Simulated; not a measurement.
# Al4Te: one candidate of a structure search, part 2 of 3

Where does this trial cell of Al4Te go when cell and atoms are let free?

DFT PBE, scalar-relativistic, plane waves, PAW. The steps go on from the part before.

**3. Coarse relaxation**

Input file input.yaml:

```yaml
crystal:
  lattice:
    - [4.49130842, 0.0, 0.0]
    - [0.0, 4.49130842, 0.0]
    - [0.0, 0.0, 4.49130842]
  atoms:
    - { symbol: Al, position: [0.5, 0.5, 0.5] }
    - { symbol: Al, position: [0.0, 0.5, 0.5] }
    - { symbol: Al, position: [0.5, 0.0, 0.5] }
    - { symbol: Al, position: [0.5, 0.5, 0.0] }
    - { symbol: Te, position: [0.0, 0.0, 0.0] }
basis:
  ecutwfc: 420
kpoints:
  mp_grid: { grid: [4, 4, 4] }
hamiltonian:
  xc: pbe
scf:
  occupations: { method: gaussian, width: 0.1 }
  lower_state_search: "off"
output:
  forces: true
  stress: true
  eigenvalues: true
relax:
  adjacent_minimum: "off"
  f_tol: 0.04
  max_steps: 70
  cell: { stress_tol: 0.4 }
```

Command:

```bash
$ dft run input.yaml --threads 1 --pin off --max-ram 2560MiB --backend cpu --events-out ev --progress --plain --runs-dir out
```

Standard output:

```text
Warning: RAYON_NUM_THREADS=1 ignored (pool sized by the plan → 1); use --threads N
Engine: dft, aarch64-unknown-linux-gnu
Pseudopotentials: kind: paw
Pseudopotential: Al, paw, valence charge 3, recommended cutoff 420 eV (normal), Al.paw
Pseudopotential: Te, paw, valence charge 16, recommended cutoff 420 eV (normal), Te.paw
Functional definition: PBE
  parameter kappa = 0.804
  parameter beta = 0.06672455060314922
  exchange = pbe_x(kappa = kappa, mu = beta*pi^2/3)
  correlation = pbe_c(beta = beta)
Crystal: 5 atoms, lattice volume = 90.598 Å³
Basis set: ecut = 420 eV, 1791 PW (Γ), exchange–correlation on 64×64×64 points (8 copies of the dense FFT grid, shifted against one another)
Bands: 19, of which v1, the nominal top of the filled ones, is band 14 counted from 1 (13 counted from 0)
Symmetry: 48 space group operations
Space group: Pm-3m (ITA 221), of the structure as read, at distance tolerance 4.5e-5 Å
k-points: 10 of 64
Non-local potential: Al, projectors of the file, l = 0: 2, l = 1: 2, l = 2: 1
Non-local potential: Te, projectors of the file, l = 0: 2, l = 1: 2, l = 2: 2, l = 3: 2
PAW form: soft (Blöchl's): semilocal exchange-correlation on the pseudo side does not see the compensation charge
PAW one-centre angular grid: Al, 110 points (default); XC on 64 Gauss nodes
PAW one-centre angular grid: Te, 590 points (default); XC on 64 Gauss nodes
Initial density: superposition of atomic densities (neutral atoms: chi_scale 0, normalization atom), corrected by the library's trained network
Initial wavefunctions: pseudopotential atomic-orbital guess
Functional: x = pbe(κ = 0.804, μ = 0.2195149727645171), c = pbe(β = 0.06672455060314922)
SCF iter   1: F=—  HF=-9125.542024 eV  |F-HF|=—  |Δ(HF+E_count)|=         —  Δρ=2.05e-3  dr2=4.28e-3  ethr=1.77e-3  ⟨swp⟩=7.9  Hψ=1193  notcnv=0
preconditioner: auto → Resta (q_TF=auto, 2.243 Å⁻¹)  ε∞=6.1  [insulator: Δε(μ)=0.248 eV  Ē_g=7.298 eV  σ=0.100 eV  W_gap=0.69  n_scr=18 (ndim 8)  ℏωp=16.6 eV  f_vac=0.000  D(μ)=2.17/eV (n_scr^D=18)  ε∞_Penn≈6.1]
SCF iter   2: F=—  HF=-9125.541221 eV  |F-HF|=—  |Δ(HF+E_count)|=   8.03e-4  Δρ=1.29e-3  dr2=1.66e-3  ethr=1.53e-5  ⟨swp⟩=2.3  Hψ=359  notcnv=0
SCF iter   3: F=—  HF=-9125.541374 eV  |F-HF|=—  |Δ(HF+E_count)|=   1.52e-4  Δρ=2.71e-4  dr2=1.32e-4  ethr=5.93e-6  ⟨swp⟩=2.2  Hψ=264  notcnv=0
SCF iter   4: F=—  HF=-9125.541323 eV  |F-HF|=—  |Δ(HF+E_count)|=   5.03e-5  Δρ=1.19e-4  dr2=1.73e-5  ethr=4.71e-7  ⟨swp⟩=2.0  Hψ=310  notcnv=0
SCF iter   5: F=—  HF=-9125.541128 eV  |F-HF|=—  |Δ(HF+E_count)|=   1.96e-4  Δρ=2.43e-5  dr2=9.83e-7  ethr=6.16e-8  ⟨swp⟩=2.0  Hψ=318  notcnv=0
SCF iter   6: F=-9125.541127 eV  HF=-9125.541127 eV  |F-HF|=5.06e-8  |Δ(HF+E_count)|=   3.38e-7  Δρ=5.30e-6  dr2=5.51e-8  ethr=3.57e-10  ⟨swp⟩=5.8  Hψ=1042  notcnv=0
SCF 1 converged in 6 iterations: F = -9125.541127 eV  dr2 = 5.51e-8
relax step   1: F+E_penalty+E_count = -9125.54112743 eV  Δ(F+E_penalty+E_count) = +0.000e0 eV  max|allowed force component| = 1.578e-30 eV/Å  Δτ_max = 0.0000 Å  P = +26.886 GPa  Ω = 90.598 Å³  (6 SCF iters, dr2 threshold 1.00e-7 eV, accepted)
Crystal: 5 atoms, lattice volume = 104.504 Å³
Basis set: ecut = 420 eV, 2007 PW (Γ), exchange–correlation on 64×64×64 points (8 copies of the dense FFT grid, shifted against one another)
Initial density: handed on by an earlier stage of this run
Initial wavefunctions: those handed on with the density
iter 1 solved again at ethr=2.05e-3 eV; its pass at ethr=3.10e-3 eV (dr2=5.73e-1 eV) is discarded
SCF iter   1: F=—  HF=-9127.301671 eV  |F-HF|=—  |Δ(HF+E_count)|=         —  Δρ=1.18e-2  dr2=5.77e-1  ethr=2.05e-3  ⟨swp⟩=1.0  Hψ=1327  notcnv=0
preconditioner: auto → Resta (q_TF=auto, 2.191 Å⁻¹)  ε∞=6.1  [insulator: Δε(μ)=0.282 eV  Ē_g=6.814 eV  σ=0.100 eV  W_gap=0.57  n_scr=18 (ndim 8)  ℏωp=15.4 eV  f_vac=0.000  D(μ)=2.12/eV (n_scr^D=18)  ε∞_Penn≈6.1]
SCF iter   2: F=—  HF=-9127.147045 eV  |F-HF|=—  |Δ(HF+E_count)|=   1.55e-1  Δρ=4.97e-3  dr2=9.90e-2  ethr=2.05e-3  ⟨swp⟩=2.0  Hψ=268  notcnv=0
SCF iter   3: F=—  HF=-9127.118380 eV  |F-HF|=—  |Δ(HF+E_count)|=   2.87e-2  Δρ=1.14e-3  dr2=1.31e-3  ethr=3.53e-4  ⟨swp⟩=2.0  Hψ=323  notcnv=0  defer=1
SCF iter   4: F=—  HF=-9127.118424 eV  |F-HF|=—  |Δ(HF+E_count)|=   4.41e-5  Δρ=3.87e-4  dr2=1.79e-4  ethr=4.70e-6  ⟨swp⟩=2.1  Hψ=266  notcnv=0  defer=1
SCF iter   5: F=—  HF=-9127.118041 eV  |F-HF|=—  |Δ(HF+E_count)|=   3.83e-4  Δρ=5.36e-5  dr2=5.06e-6  ethr=6.39e-7  ⟨swp⟩=2.5  Hψ=315  notcnv=0  defer=1
SCF iter   6: F=—  HF=-9127.118042 eV  |F-HF|=—  |Δ(HF+E_count)|=   4.03e-7  Δρ=1.52e-5  dr2=6.10e-7  ethr=1.79e-9  ⟨swp⟩=8.4  Hψ=994  notcnv=0
SCF iter   7: F=-9127.118042 eV  HF=-9127.118042 eV  |F-HF|=4.85e-9  |Δ(HF+E_count)|=   1.09e-7  Δρ=2.51e-6  dr2=1.27e-8  ethr=1.79e-9  ⟨swp⟩=4.4  Hψ=634  notcnv=0
SCF 2 converged in 7 iterations: F = -9127.118042 eV  dr2 = 1.27e-8
relax step   2: F+E_penalty+E_count = -9127.11804164 eV  Δ(F+E_penalty+E_count) = -1.577e0 eV  max|allowed force component| = 1.420e-30 eV/Å  Δτ_max = 0.0000 Å  P = +11.266 GPa  Ω = 104.504 Å³  energy of the carried Pulay correction = -4.105e-3 eV  (7 SCF iters, dr2 threshold 5.00e-7 eV, accepted)
Crystal: 5 atoms, lattice volume = 117.465 Å³
Basis set: ecut = 420 eV, 2301 PW (Γ), exchange–correlation on 64×64×64 points (8 copies of the dense FFT grid, shifted against one another)
iter 1 solved again at ethr=1.26e-3 eV; its pass at ethr=3.10e-3 eV (dr2=3.54e-1 eV) is discarded
SCF iter   1: F=—  HF=-9127.779666 eV  |F-HF|=—  |Δ(HF+E_count)|=         —  Δρ=8.33e-3  dr2=3.54e-1  ethr=1.26e-3  ⟨swp⟩=1.0  Hψ=1365  notcnv=0
preconditioner: auto → Resta (q_TF=auto, 2.148 Å⁻¹)  ε∞=6.1  [insulator: Δε(μ)=0.254 eV  Ē_g=6.414 eV  σ=0.100 eV  W_gap=0.71  n_scr=18 (ndim 8)  ℏωp=14.5 eV  f_vac=0.000  D(μ)=3.34/eV (n_scr^D=26)  ε∞_Penn≈6.1]
SCF iter   2: F=—  HF=-9127.692435 eV  |F-HF|=—  |Δ(HF+E_count)|=   8.72e-2  Δρ=2.98e-3  dr2=4.24e-2  ethr=1.26e-3  ⟨swp⟩=2.0  Hψ=265  notcnv=0
SCF iter   3: F=—  HF=-9127.681364 eV  |F-HF|=—  |Δ(HF+E_count)|=   1.11e-2  Δρ=9.24e-4  dr2=1.22e-3  ethr=1.51e-4  ⟨swp⟩=2.0  Hψ=269  notcnv=0
SCF iter   4: F=—  HF=-9127.681366 eV  |F-HF|=—  |Δ(HF+E_count)|=   1.77e-6  Δρ=3.45e-4  dr2=1.76e-4  ethr=4.36e-6  ⟨swp⟩=2.7  Hψ=351  notcnv=0
SCF iter   5: F=—  HF=-9127.681053 eV  |F-HF|=—  |Δ(HF+E_count)|=   3.13e-4  Δρ=5.39e-5  dr2=5.62e-6  ethr=6.29e-7  ⟨swp⟩=2.6  Hψ=335  notcnv=0
SCF iter   6: F=—  HF=-9127.681055 eV  |F-HF|=—  |Δ(HF+E_count)|=   1.65e-6  Δρ=1.45e-5  dr2=5.16e-7  ethr=1.79e-9  ⟨swp⟩=8.2  Hψ=957  notcnv=0
SCF iter   7: F=-9127.681055 eV  HF=-9127.681055 eV  |F-HF|=6.48e-9  |Δ(HF+E_count)|=   6.03e-8  Δρ=2.64e-6  dr2=1.47e-8  ethr=1.79e-9  ⟨swp⟩=4.2  Hψ=643  notcnv=0
SCF 3 converged in 7 iterations: F = -9127.681055 eV  dr2 = 1.47e-8
relax step   3: F+E_penalty+E_count = -9127.68105479 eV  Δ(F+E_penalty+E_count) = -5.630e-1 eV  max|allowed force component| = 1.630e-30 eV/Å  Δτ_max = 0.0000 Å  P = +3.395 GPa  Ω = 117.465 Å³  energy of the carried Pulay correction = -7.440e-3 eV  (7 SCF iters, dr2 threshold 5.00e-7 eV, accepted)
Crystal: 5 atoms, lattice volume = 124.093 Å³
Basis set: ecut = 420 eV, 2469 PW (Γ), exchange–correlation on 64×64×64 points (8 copies of the dense FFT grid, shifted against one another)
iter 1 solved again at ethr=2.67e-4 eV; its pass at ethr=3.10e-3 eV (dr2=7.47e-2 eV) is discarded
SCF iter   1: F=—  HF=-9127.778947 eV  |F-HF|=—  |Δ(HF+E_count)|=         —  Δρ=3.66e-3  dr2=7.56e-2  ethr=2.67e-4  ⟨swp⟩=1.0  Hψ=1170  notcnv=0
preconditioner: auto → Resta (q_TF=auto, 2.129 Å⁻¹)  ε∞=6.2  [insulator: Δε(μ)=0.141 eV  Ē_g=6.200 eV  σ=0.100 eV  W_gap=0.55  n_scr=18 (ndim 8)  ℏωp=14.1 eV  f_vac=0.000  D(μ)=3.08/eV (n_scr^D=18)  ε∞_Penn≈6.2]
SCF iter   2: F=—  HF=-9127.760855 eV  |F-HF|=—  |Δ(HF+E_count)|=   1.81e-2  Δρ=1.29e-3  dr2=8.58e-3  ethr=2.67e-4  ⟨swp⟩=1.8  Hψ=212  notcnv=0
preconditioner: auto → Kerker (q_TF=auto, 2.129 Å⁻¹)  [metal: Δε(μ)=0.143 eV  Ē_g=6.141 eV  σ=0.100 eV  W_gap=0.48  n_scr=18 (ndim 8)  ℏωp=14.1 eV  f_vac=0.000  D(μ)=3.64/eV (n_scr^D=26)]
SCF iter   3: F=—  HF=-9127.758816 eV  |F-HF|=—  |Δ(HF+E_count)|=   2.04e-3  Δρ=4.78e-4  dr2=3.88e-4  ethr=3.06e-5  ⟨swp⟩=2.0  Hψ=252  notcnv=0
SCF iter   4: F=—  HF=-9127.758605 eV  |F-HF|=—  |Δ(HF+E_count)|=   2.12e-4  Δρ=1.96e-4  dr2=7.83e-5  ethr=1.39e-6  ⟨swp⟩=2.2  Hψ=318  notcnv=0
SCF iter   5: F=—  HF=-9127.758602 eV  |F-HF|=—  |Δ(HF+E_count)|=   2.24e-6  Δρ=4.66e-5  dr2=5.26e-6  ethr=2.80e-7  ⟨swp⟩=2.5  Hψ=316  notcnv=0
SCF iter   6: F=—  HF=-9127.758604 eV  |F-HF|=—  |Δ(HF+E_count)|=   1.23e-6  Δρ=1.60e-5  dr2=9.22e-7  ethr=1.79e-9  ⟨swp⟩=7.9  Hψ=960  notcnv=0
SCF iter   7: F=-9127.758604 eV  HF=-9127.758604 eV  |F-HF|=5.04e-9  |Δ(HF+E_count)|=   7.84e-8  Δρ=2.61e-6  dr2=1.57e-8  ethr=1.79e-9  ⟨swp⟩=4.6  Hψ=633  notcnv=0
SCF 4 converged in 7 iterations: F = -9127.758604 eV  dr2 = 1.57e-8
relax step   4: F+E_penalty+E_count = -9127.75860361 eV  Δ(F+E_penalty+E_count) = -7.755e-2 eV  max|allowed force component| = 3.681e-31 eV/Å  Δτ_max = 0.0000 Å  P = +0.536 GPa  Ω = 124.093 Å³  energy of the carried Pulay correction = -8.994e-3 eV  (7 SCF iters, dr2 threshold 5.00e-7 eV, accepted)
Crystal: 5 atoms, lattice volume = 125.419 Å³
iter 1 solved again at ethr=1.05e-5 eV; its pass at ethr=3.10e-3 eV (dr2=2.93e-3 eV) is discarded
SCF iter   1: F=—  HF=-9127.761532 eV  |F-HF|=—  |Δ(HF+E_count)|=         —  Δρ=7.07e-4  dr2=2.86e-3  ethr=1.05e-5  ⟨swp⟩=2.1  Hψ=1078  notcnv=0
preconditioner: auto → Resta (q_TF=auto, 2.125 Å⁻¹)  ε∞=6.3  [insulator: Δε(μ)=0.139 eV  Ē_g=6.108 eV  σ=0.100 eV  W_gap=0.51  n_scr=18 (ndim 8)  ℏωp=14.1 eV  f_vac=0.000  D(μ)=3.97/eV (n_scr^D=26)  ε∞_Penn≈6.3]
SCF iter   2: F=—  HF=-9127.760883 eV  |F-HF|=—  |Δ(HF+E_count)|=   6.49e-4  Δρ=2.22e-4  dr2=2.48e-4  ethr=1.02e-5  ⟨swp⟩=1.9  Hψ=219  notcnv=0
SCF iter   3: F=—  HF=-9127.760676 eV  |F-HF|=—  |Δ(HF+E_count)|=   2.07e-4  Δρ=8.37e-5  dr2=1.24e-5  ethr=8.85e-7  ⟨swp⟩=2.3  Hψ=270  notcnv=0
SCF iter   4: F=—  HF=-9127.760675 eV  |F-HF|=—  |Δ(HF+E_count)|=   1.25e-6  Δρ=3.25e-5  dr2=1.89e-6  ethr=4.41e-8  ⟨swp⟩=2.3  Hψ=294  notcnv=0
SCF iter   5: F=-9127.760675 eV  HF=-9127.760675 eV  |F-HF|=2.25e-8  |Δ(HF+E_count)|=   3.42e-8  Δρ=6.58e-6  dr2=7.75e-8  ethr=1.79e-9  ⟨swp⟩=6.4  Hψ=892  notcnv=0
SCF 5 converged in 5 iterations: F = -9127.760675 eV  dr2 = 7.75e-8
relax step   5: F+E_penalty+E_count = -9127.76067474 eV  Δ(F+E_penalty+E_count) = -2.071e-3 eV  max|allowed force component| = 1.341e-30 eV/Å  Δτ_max = 0.0000 Å  P = +0.042 GPa  Ω = 125.419 Å³  energy of the carried Pulay correction = -9.293e-3 eV  (5 SCF iters, dr2 threshold 5.00e-7 eV, accepted)
Basis set: ecut = 420 eV, 2469 PW (Γ), exchange–correlation on 72×72×72 points (8 copies of the dense FFT grid, shifted against one another)
Initial wavefunctions: pseudopotential atomic-orbital guess (no wavefunctions were taken with the density)
iter 1 solved again at ethr=5.37e-7 eV; its pass at ethr=3.10e-3 eV (dr2=1.50e-4 eV) is discarded
SCF iter   1: F=—  HF=-9127.798961 eV  |F-HF|=—  |Δ(HF+E_count)|=         —  Δρ=4.76e-4  dr2=4.88e-5  ethr=5.37e-7  ⟨swp⟩=3.1  Hψ=1582  notcnv=0
preconditioner: auto → Resta (q_TF=auto, 2.125 Å⁻¹)  ε∞=6.3  [insulator: Δε(μ)=0.140 eV  Ē_g=6.102 eV  σ=0.100 eV  W_gap=0.54  n_scr=18 (ndim 8)  ℏωp=14.1 eV  f_vac=0.000  D(μ)=4.20/eV (n_scr^D=26)  ε∞_Penn≈6.3]
SCF iter   2: F=—  HF=-9127.800535 eV  |F-HF|=—  |Δ(HF+E_count)|=   1.57e-3  Δρ=2.44e-4  dr2=8.22e-6  ethr=1.74e-7  ⟨swp⟩=2.3  Hψ=293  notcnv=0
SCF iter   3: F=—  HF=-9127.800999 eV  |F-HF|=—  |Δ(HF+E_count)|=   4.64e-4  Δρ=3.41e-5  dr2=1.87e-7  ethr=2.94e-8  ⟨swp⟩=2.0  Hψ=283  notcnv=0
SCF iter   4: F=—  HF=-9127.801006 eV  |F-HF|=—  |Δ(HF+E_count)|=   6.28e-6  Δρ=2.23e-6  dr2=7.35e-9  ethr=6.70e-10  ⟨swp⟩=2.2  Hψ=332  notcnv=0
SCF iter   5: F=-9127.801006 eV  HF=-9127.801006 eV  |F-HF|=5.68e-9  |Δ(HF+E_count)|=   4.74e-9  Δρ=9.41e-7  dr2=6.59e-10  ethr=1.14e-11  ⟨swp⟩=7.9  Hψ=973  notcnv=0
SCF 6 converged in 5 iterations: F = -9127.801006 eV  dr2 = 6.59e-10
relax step   6: F+E_penalty+E_count = -9127.80100554 eV  Δ(F+E_penalty+E_count) = -4.033e-2 eV  max|allowed force component| = 9.335e-31 eV/Å  Δτ_max = 0.0000 Å  P = +0.400 GPa  Ω = 125.419 Å³  stress off target by 4.00e-1 GPa  SCF on the basis re-selected at this cell (its energy is not comparable with the rows above)  (5 SCF iters)
basis re-selected at this cell: Δ(F+E_penalty+E_count) = -4.033e-2 eV, ΔP = +0.359 GPa vs the last step (what re-selecting the basis moved, of the pressure what is left beyond the Pulay correction that the steps carried, after the strain that the cell walked since its last selection, with what the two solves' SCF thresholds leave and, on support functions, any second-order correction that the steps lacked; it is no measure of the basis error at this ecutwfc). The dense FFT grid was sized anew with the basis: this SCF ran on 36×36×36 points, the steps before it on 32×32×32, so part of this shift can come from that change (see relax.cell in the input reference). This SCF's stress stands 4.00e-1 GPa from its target on what of the cell is left free (relax.cell.stress_tol is 4.00e-1 GPa) and its largest allowed force component is 9.33e-31 eV/Å (relax.f_tol is 4.00e-2 eV/Å): not within both, so this SCF does not close the relaxation
Crystal: 5 atoms, lattice volume = 126.509 Å³
Basis set: ecut = 420 eV, 2517 PW (Γ), exchange–correlation on 72×72×72 points (8 copies of the dense FFT grid, shifted against one another)
iter 1 solved again at ethr=6.30e-6 eV; its pass at ethr=3.10e-3 eV (dr2=1.76e-3 eV) is discarded
SCF iter   1: F=—  HF=-9127.802570 eV  |F-HF|=—  |Δ(HF+E_count)|=         —  Δρ=5.61e-4  dr2=1.83e-3  ethr=6.30e-6  ⟨swp⟩=2.1  Hψ=1091  notcnv=0
preconditioner: auto → Resta (q_TF=auto, 2.122 Å⁻¹)  ε∞=6.3  [insulator: Δε(μ)=0.137 eV  Ē_g=6.077 eV  σ=0.100 eV  W_gap=0.52  n_scr=18 (ndim 8)  ℏωp=14.0 eV  f_vac=0.000  D(μ)=4.18/eV (n_scr^D=26)  ε∞_Penn≈6.3]
SCF iter   2: F=—  HF=-9127.802156 eV  |F-HF|=—  |Δ(HF+E_count)|=   4.14e-4  Δρ=1.72e-4  dr2=1.48e-4  ethr=6.30e-6  ⟨swp⟩=1.9  Hψ=216  notcnv=0
SCF iter   3: F=—  HF=-9127.802266 eV  |F-HF|=—  |Δ(HF+E_count)|=   1.10e-4  Δρ=6.58e-5  dr2=9.28e-6  ethr=5.29e-7  ⟨swp⟩=2.3  Hψ=270  notcnv=0
SCF iter   4: F=—  HF=-9127.802265 eV  |F-HF|=—  |Δ(HF+E_count)|=   1.28e-6  Δρ=2.41e-5  dr2=1.04e-6  ethr=3.31e-8  ⟨swp⟩=2.5  Hψ=277  notcnv=0
SCF iter   5: F=-9127.802265 eV  HF=-9127.802265 eV  |F-HF|=1.44e-8  |Δ(HF+E_count)|=   2.44e-8  Δρ=5.04e-6  dr2=4.63e-8  ethr=1.43e-9  ⟨swp⟩=6.8  Hψ=897  notcnv=0
SCF 7 converged in 5 iterations: F = -9127.802265 eV  dr2 = 4.63e-8
relax step   7: F+E_penalty+E_count = -9127.80226467 eV  Δ(F+E_penalty+E_count) = -1.259e-3 eV  max|allowed force component| = 5.095e-31 eV/Å  Δτ_max = 0.0000 Å  P = +0.035 GPa  Ω = 126.509 Å³  energy of the carried Pulay correction = -2.105e-4 eV  (5 SCF iters, dr2 threshold 4.01e-7 eV, accepted)
iter 1 solved again at ethr=5.96e-7 eV; its pass at ethr=3.10e-3 eV (dr2=1.67e-4 eV) is discarded
SCF iter   1: F=—  HF=-9127.802243 eV  |F-HF|=—  |Δ(HF+E_count)|=         —  Δρ=9.37e-5  dr2=2.91e-7  ethr=5.96e-7  ⟨swp⟩=3.2  Hψ=1576  notcnv=0
eigensolver tolerance schedule: the retry pair's looser diagonalisation over-reported the residual by 573.03 of it (diagonalisation noise at 0.12 of the residual, at the tolerance the schedule requests for it); recorded, not acted on — ethr = c·dr2/N_el stays at c = 1.0e-1
preconditioner: auto → Resta (q_TF=auto, 2.122 Å⁻¹)  ε∞=6.3  [insulator: Δε(μ)=0.137 eV  Ē_g=6.075 eV  σ=0.100 eV  W_gap=0.54  n_scr=18 (ndim 8)  ℏωp=14.0 eV  f_vac=0.000  D(μ)=4.35/eV (n_scr^D=26)  ε∞_Penn≈6.3]
SCF iter   2: F=—  HF=-9127.802468 eV  |F-HF|=—  |Δ(HF+E_count)|=   2.25e-4  Δρ=4.73e-5  dr2=8.08e-8  ethr=1.04e-9  ⟨swp⟩=3.4  Hψ=418  notcnv=0
SCF iter   3: F=—  HF=-9127.802494 eV  |F-HF|=—  |Δ(HF+E_count)|=   2.62e-5  Δρ=3.56e-6  dr2=1.01e-8  ethr=2.89e-10  ⟨swp⟩=2.1  Hψ=233  notcnv=0
SCF iter   4: F=-9127.802494 eV  HF=-9127.802494 eV  |F-HF|=5.90e-9  |Δ(HF+E_count)|=   9.96e-8  Δρ=1.13e-6  dr2=1.44e-9  ethr=1.14e-11  ⟨swp⟩=8.5  Hψ=964  notcnv=0
SCF 8 converged in 4 iterations: F = -9127.802494 eV  dr2 = 1.44e-9
relax step   8: F+E_penalty+E_count = -9127.80249410 eV  Δ(F+E_penalty+E_count) = -2.294e-4 eV  max|allowed force component| = 4.733e-31 eV/Å  Δτ_max = 0.0000 Å  P = +0.034 GPa  Ω = 126.509 Å³  stress off target by 3.42e-2 GPa  SCF on the basis re-selected at this cell (its energy is not comparable with the rows above)  (4 SCF iters)
basis re-selected at this cell: Δ(F+E_penalty+E_count) = -2.294e-4 eV, ΔP = -0.001 GPa vs the last step (what re-selecting the basis moved, of the pressure what is left beyond the Pulay correction that the steps carried, after the strain that the cell walked since its last selection, with what the two solves' SCF thresholds leave and, on support functions, any second-order correction that the steps lacked; it is no measure of the basis error at this ecutwfc). This SCF's stress stands 3.42e-2 GPa from its target on what of the cell is left free (relax.cell.stress_tol is 4.00e-1 GPa) and its largest allowed force component is 4.73e-31 eV/Å (relax.f_tol is 4.00e-2 eV/Å): within both
SCF converged after 4 iterations
Free energy (F): -9127.802494 eV
Harris-Foulkes:  -9127.802494 eV  (|F-HF|=5.90e-9)
Internal energy: -9127.780771 eV  (E = F + TS)
E sigma→0 (E₀):  -9127.791633 eV
Entropy (-TS):   -0.021723 eV (-4.345 meV/atom)
Fermi energy:    6.124582 eV
--- Per-component energies (eV) ---
  E_band       = -280.665615
  E_kinetic    = 259.924789
  E_local      = -1774.525963  (includes V_loc(G=0)·N_el)
  E_nonlocal   = -265.383595
  E_hartree    = 1052.929222
  E_xc         = -277.145289
  E_vxc        = -211.670389  (∫ρ·V_xc dr)
  E_paw        = -6531.772164  (= ΣΔE_a)
  E_vpaw       = -394.869069  (= ΣTr[D̂ρ^β])
  E_aug_tail   = -0.000187  (compensation charges beyond the density's cutoff)
  E_ewald      = -1591.807586
  E_smearing   = -0.021723  (= −TS)
  E_closure    = 0.000000  (closes the sum)
  Σ components = -9127.802494   (vs F -9127.802494, Δ=0.00e0)
--- Forces (eV/Å), atoms counted from 1 ---
  atom   1  Al     0.00000000    -0.00000000     0.00000000
  atom   2  Al     0.00000000    -0.00000000    -0.00000000
  atom   3  Al    -0.00000000    -0.00000000     0.00000000
  atom   4  Al    -0.00000000    -0.00000000     0.00000000
  atom   5  Te     0.00000000     0.00000000    -0.00000000
  max |Σ_I F_I| component: 1.97e-31 eV/Å
--- Stress (GPa, compression-positive) ---
        0.034154      -0.000000      -0.000000
       -0.000000       0.034154       0.000000
       -0.000000       0.000000       0.034154
  P = ⅓ Tr σ = 0.0342 GPa (0.342 kbar)
--- Band table (eV; the first three rows and the last of 10) ---
  k-point 0: bands = ["-30.8022", "-30.8022", "-30.8022", "-30.8022", "-30.8022", "-5.3217", "-2.0311", "2.2089", "2.2089", "2.2089", "2.9090", "2.9090", "5.2743", "5.2743", "5.2743", "6.8779", "8.7374", "8.7374", "8.7374"]
  k-point 1: bands = ["-30.8022", "-30.8022", "-30.8022", "-30.8022", "-30.8021", "-5.1635", "-2.2062", "0.9981", "2.5253", "2.5253", "3.0901", "4.0036", "4.6629", "4.6629", "5.1051", "7.3568", "7.9768", "7.9768", "8.4459"]
  k-point 2: bands = ["-30.8022", "-30.8022", "-30.8022", "-30.8022", "-30.8020", "-4.9705", "-2.4709", "0.6669", "3.2311", "3.3172", "3.3414", "3.3414", "3.5306", "3.5306", "6.5189", "7.1994", "8.2769", "8.2769", "8.8499"]
  k-point 9: bands = ["-30.8022", "-30.8022", "-30.8022", "-30.8020", "-30.8020", "-4.6522", "-0.7249", "0.6010", "0.6010", "0.6010", "1.9637", "1.9637", "1.9637", "8.6805", "8.6805", "8.6805", "9.3454", "9.3454", "10.9040"]
--- Relaxed structure (6 steps of the walk, 6 accepted, 2 SCFs on fresh bases) ---
  F+E_penalty+E_count = -9127.80249410 eV   max|allowed force component| = 4.733e-31 eV/Å   (the final SCF, on the basis selected at the relaxed cell)
  cell:  # Å, volume = 126.5089 Å³
    - [5.0200383485869, -4.818837215018896e-33, -1.6691392851356043e-33]
    - [-5.525011527960882e-33, 5.0200383485869, 0.0]
    - [-8.08890576642639e-33, 0.0, 5.0200383485869]
  atoms:
    - { symbol: Al, position: [0.5, 0.5, 0.5] }
    - { symbol: Al, position: [2.7336807556563257e-35, 0.5, 0.5] }
    - { symbol: Al, position: [0.5, 2.657745179106867e-36, 0.5] }
    - { symbol: Al, position: [0.5, 0.5, 3.305430979063029e-36] }
    - { symbol: Te, position: [1.6616490867695083e-35, 1.8760554205585142e-36, 1.5187115309178392e-36] }
```

Run time: 14 s. Hardware: 1 thread of Arm Neoverse V1, shared host; peak memory 0.34 GiB.

Relaxation path:

```csv
step,energy from step 1 (eV/cell),largest force component (eV/Å),pressure (GPa),volume (Å³)
1,0.0000,0.0000,26.89,90.60
2,-1.5769,0.0000,11.27,104.50
3,-2.1399,0.0000,3.39,117.46
4,-2.2175,0.0000,0.54,124.09
5,-2.2195,0.0000,0.04,125.42
6,-2.2599,0.0000,0.40,125.42
7,-2.2611,0.0000,0.03,126.51
8,-2.2614,0.0000,0.03,126.51
```

Step 1 is the start. Steps 6, 8 each repeat the geometry before them on a plane-wave basis chosen anew, so the energy can jump there without any move.

|  | before | after | change |
| --- | --- | --- | --- |
| a (Å) | 4.491 | 5.020 | +11.8 % |
| b (Å) | 4.491 | 5.020 | +11.8 % |
| c (Å) | 4.491 | 5.020 | +11.8 % |
| volume (Å³/atom) | 18.12 | 25.30 | +39.6 % |
| shortest distance (Å) | 2.246 | 2.510 | +11.8 % |
| space group (0.01 Å) | Pm-3m | Pm-3m | same |

The run keeps the 48 symmetry operations of the start, so it could not have lowered the symmetry.

(Part 2 of 3 ends here.)
